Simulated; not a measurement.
# ClH3OZn: a barrier at many levels of theory

How high is the barrier of this step (Zn1–H5 formed, O2–H4 formed, Zn1–O2 loosened, H4–H5 broken), and how far do cheaper methods land from CCSD(T)?

Method: single points in def2-TZVPP on PBE0-D4/def2-TZVP structures; program: unnamed code, Gaussian basis.

Levels: SPW92, PBE-D4, BLYP-D4, r2SCAN-D4, B97M-V, PBE0-D4, B3LYP-D4, r2SCAN0-D4, BHLYP-D4, CAM-B3LYP-D4, wB97X-V, wB97M-V, B2PLYP, PBE-QIDH, RPA on PBE, Hartree-Fock, MP2, CCSD, CCSD(T). The reference is CCSD(T) at the basis limit, from triple and quadruple zeta. Zero-point energies come from PBE0-D4 vibrations.

Cores are frozen in the correlated methods. The 3s and 3p shells of Cu and Zn are frozen; filled d shells are correlated. B3LYP uses VWN-RPA correlation. B2PLYP carries no dispersion term here.

23 further runs of the same task are left out: 23 set aside as unsound or not needed.

### Step 1. The three structures

Charge 0, multiplicity 1. The folders r, ts and p hold the start, the saddle and the end; their coordinates stand in the first inputs.

| pair | r (Å) | ts (Å) | p (Å) |
| --- | --- | --- | --- |
| Zn1–H5 | 2.568 | 1.834 | 1.536 |
| O2–H4 | 2.588 | 1.298 | 0.961 |
| Zn1–O2 | 1.773 | 1.936 | 2.210 |
| H4–H5 | 0.751 | 0.992 | 3.486 |

### Step 2. wB97M-V/def2-TZVPP

The input, r/in.yaml:

```yaml
crystal:
  periodic: [false, false, false]
  atoms:
    - {symbol: Zn, position_ang: [-0.676724, -0.299445, -0.348908]}
    - {symbol: O, position_ang: [0.101947, -1.030715, 1.065599]}
    - {symbol: Cl, position_ang: [-1.597903, 0.559143, -2.016211]}
    - {symbol: H, position_ang: [1.345640, 1.081258, 0.236029]}
    - {symbol: H, position_ang: [1.148328, 1.507036, -0.350552]}
    - {symbol: H, position_ang: [-0.321188, -1.817275, 1.414042]}
basis:
  gaussian: {orbitals: def2-TZVPP}
hamiltonian: {xc: {name: wB97M-V}}
```

The input, ts/in.yaml:

```yaml
crystal:
  periodic: [false, false, false]
  atoms:
    - {symbol: Zn, position_ang: [-0.501304, 0.270498, -0.589357]}
    - {symbol: O, position_ang: [0.095892, -0.541686, 1.063432]}
    - {symbol: Cl, position_ang: [-1.892482, 0.383528, -2.166669]}
    - {symbol: H, position_ang: [0.934085, 0.315351, 0.564566]}
    - {symbol: H, position_ang: [1.084834, 1.044882, -0.091242]}
    - {symbol: H, position_ang: [0.279076, -1.472574, 1.219271]}
basis:
  gaussian: {orbitals: def2-TZVPP}
hamiltonian: {xc: {name: wB97M-V}}
```

The input, p/in.yaml:

```yaml
crystal:
  periodic: [false, false, false]
  atoms:
    - {symbol: Zn, position_ang: [-0.051889, 0.862736, -0.787343]}
    - {symbol: O, position_ang: [0.164992, -0.458018, 0.971720]}
    - {symbol: Cl, position_ang: [-1.690898, -0.370257, -1.463397]}
    - {symbol: H, position_ang: [0.991001, -0.816618, 1.307386]}
    - {symbol: H, position_ang: [1.004782, 1.977019, -0.777298]}
    - {symbol: H, position_ang: [-0.417888, -1.194862, 0.748932]}
basis:
  gaussian: {orbitals: def2-TZVPP}
hamiltonian: {xc: {name: wB97M-V}}
```

The command line of these runs was not kept.

Further steps of the session: CCSD(T)/def2-TZVPP; MP2/def2-QZVPP; Vibrations of the start structure; Vibrations of the end structure.

Before running it: what results should come out? Wanted: barrier, CCSD(T)/CBS; reverse barrier, CCSD(T)/CBS; step energy, CCSD(T)/CBS; barrier with zero-point energy; step energy with zero-point energy; imaginary mode at the saddle; largest T1 diagnostic.

**Answer**, as computed:

| quantity | value |
| --- | --- |
| barrier, CCSD(T)/CBS | 104.8 kJ/mol |
| reverse barrier, CCSD(T)/CBS | 135.4 kJ/mol |
| step energy, CCSD(T)/CBS | -30.6 kJ/mol |
| barrier with zero-point energy | 105.1 kJ/mol |
| step energy with zero-point energy | -17.5 kJ/mol |
| imaginary mode at the saddle | 1233i cm⁻¹ |
| largest T1 diagnostic | 0.015 |

The functionals run from BHLYP-D4, off by -2.2 kJ/mol, to SPW92, off by -49.8 kJ/mol, against CCSD(T)/CBS. Mean unsigned error by rung: LDA 49.8, GGA 14.5, meta-GGA 14.3, hybrid 10.4, range-separated hybrid 6.8, double hybrid 6.3 kJ/mol. PBE-D4 gives a barrier 21.6 kJ/mol too low, outside chemical accuracy (1 kcal/mol, 4.2 kJ/mol). Every functional without exact exchange puts the forward barrier too low. Hartree-Fock, with no correlation, is off by +18.2 kJ/mol. Zero-point motion raises the barrier by 0.3 kJ/mol.

Run times: 135 of the runs behind this (inputs of 2 to 6 atoms) took 0.05 to 38 s of wall time each (median 1.4 s), on 4 threads (processor not recorded). Of these: CCSD(T)/def2-TZVPP (2 runs, 2 to 3 atoms), 0.1 to 0.2 s each; PBE-D4/def2-TZVPP (7 runs, 2 to 6 atoms), 0.1 to 1.1 s each; PBE0-D4/def2-TZVPP (7 runs, 2 to 6 atoms), 0.1 to 1.8 s each; r2SCAN0-D4/def2-TZVPP (7 runs, 2 to 6 atoms), 0.3 to 2.7 s each; wB97M-V/def2-TZVPP (7 runs, 2 to 6 atoms), 0.15 to 4.5 s each; PBE0-D4/def2-TZVP (2 runs, 6 atoms), 19 to 22 s each. This isn't a like-for-like benchmark. The program was a development build.
